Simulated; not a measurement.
Runs of the program on MoI. It takes space group F-43m (No. 216, cubic). Conventional cell: a = 6.358 Å, b = 6.358 Å, c = 6.358 Å, α = 90.00°, β = 90.00°, γ = 90.00°. Mo (site symmetry -43m) has 4 I at 2.75 Å as nearest neighbours. Around I (site symmetry -43m) lie 4 Mo at 2.75 Å. The cell was built by a generator and needn't be a form met in nature.

```csv
task,spin,cell,points for each segment of the path,gap on the mesh (eV),pressure (GPa),relaxed volume (Å³/atom)
relaxation of cell and atoms,"SOC, no magnetisation",relaxed,-,none,0.0,26.51
relaxation of cell and atoms,off,relaxed,-,none,0.0,26.48
band structure,off,as given,14,none,-11.5,-
band structure,"SOC, no magnetisation",as given,14,none,(a),-
```

Alike in all rows: level LDA; potentials or basis built-in PAW; k mesh 5 × 5 × 5; cutoff (eV) 420; smearing fermi-dirac 0.05 eV.

Problem. Fill in the values left out.

Solution. (a) -11.3.

Caveats: the PAW data sets come from PBE, with cores solved anew for the run's functional, which leaves a small shift of forces and pressure; the volume moved by over 15 % (some runs); the plane-wave basis is chosen anew once the cell has moved, so the energies of steps on either side of that aren't comparable (some runs); an odd number of electrons without spin polarisation forces a metal (some runs); a magnetic or distorted state may lie lower (some runs); spin-orbit coupling is left out, which moves the levels of the heavy elements (some runs).

A k mesh can miss the band edges, and rows without SOC leave out spin-orbit coupling on I, Mo.

A gap of «none» marks a metal or a gap under the smearing width.

Runs at the PBE level aren't shown here.

Wall-clock times with 2 atoms in the input: LDA cell relaxation, 5.7 s; LDA band structure, 8.9 s; LDA cell relaxation with spin-orbit coupling, 23 s; LDA band structure with spin-orbit coupling, 26 s. They ran on 2 threads of Arm Neoverse V2. Launch command: `dft run input.yaml --threads 2 --pin off --max-ram 5632MiB --backend cpu --events-out ev --progress --plain --runs-dir out`. Each time covers all that its run computed. The hosts were shared, so the times are rough. The program was a development build.
